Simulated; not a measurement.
Debugging vertical spin-state energies of ClF2HSeSi, SMILES F[Si](F)(Cl)[SeH] (the DFT code, driven from Python).

`spin_clf2hsesi.py`:
```python
import dft as az


def main() -> None:
    clf2hsesi = (
        az.Crystal.molecule()
        .atom("F", [1.7403, -1.3052, 0.3425])
        .atom("Si", [0.2025, -0.4864, 0.1482])
        .atom("F", [-0.7308, -0.6603, 1.5472])
        .atom("Cl", [-0.7598, -1.3217, -1.4613])
        .atom("Se", [0.5539, 1.7265, -0.2745])
        .atom("H", [-0.9641, 1.9832, -0.3483])
    )

    calculation = (
        clf2hsesi.calculation()
        .basis(gaussian="cc-pVDZ")
        .functional("r2scan0")
    )
    found = {}
    for unpaired in [0, 2]:
        r = calculation.spin("collinear", total=unpaired).run(threads=1, pin="off").report()
        s = unpaired / 2
        found[unpaired] = r["free_energy_ev"]
        print(f"2S+1 = {unpaired + 1}: E = {found[unpaired]:.5f} eV, <S^2> = {abs(r['mean_field']['state']['spin_squared']):.3f} (pure state {s * (s + 1):.2f})")
    lowest = min(found, key=found.get)
    for unpaired, e in found.items():
        print(f"multiplicity {unpaired + 1}: {(e - found[lowest]):.3f} eV above the lowest")


if __name__ == "__main__":
    main()
```

```console
$ python spin_clf2hsesi.py
Traceback (most recent call last):
  File "spin_clf2hsesi.py", line 32, in <module>
    main()
    ~~~~^^
  File "spin_clf2hsesi.py", line 22, in main
    r = calculation.spin("collinear", total=unpaired).run(threads=1, pin="off").report()
TypeError: 'dict' object is not callable
```

What is wrong, and how is it mended?

The fault: report is a dict, not a method. Mended:

```diff
--- before
+++ after
@@ -21,3 +21,3 @@
     for unpaired in [0, 2]:
-        r = calculation.spin("collinear", total=unpaired).run(threads=1, pin="off").report()
+        r = calculation.spin("collinear", total=unpaired).run(threads=1, pin="off").report
         s = unpaired / 2
```

After the fix:

Running `python spin_clf2hsesi.py` prints:
```text
2S+1 = 1: E = -91199.11618 eV, <S^2> = 0.000 (pure state 0.00)
2S+1 = 3: E = -91194.28230 eV, <S^2> = 2.011 (pure state 2.00)
multiplicity 1: 0.000 eV above the lowest
multiplicity 3: 4.834 eV above the lowest
```

Notes:
- Total energies depend on the basis set; only differences at equal settings carry meaning.
- The geometry is a force-field or estimated start, not a minimum of this method, and the basis set is short of its limit. All parts are taken at fixed geometry, without zero-point energy.
- Timing: 59 s on 1 thread of Arm Neoverse V1 (shared host), peak memory 0.46 GiB.
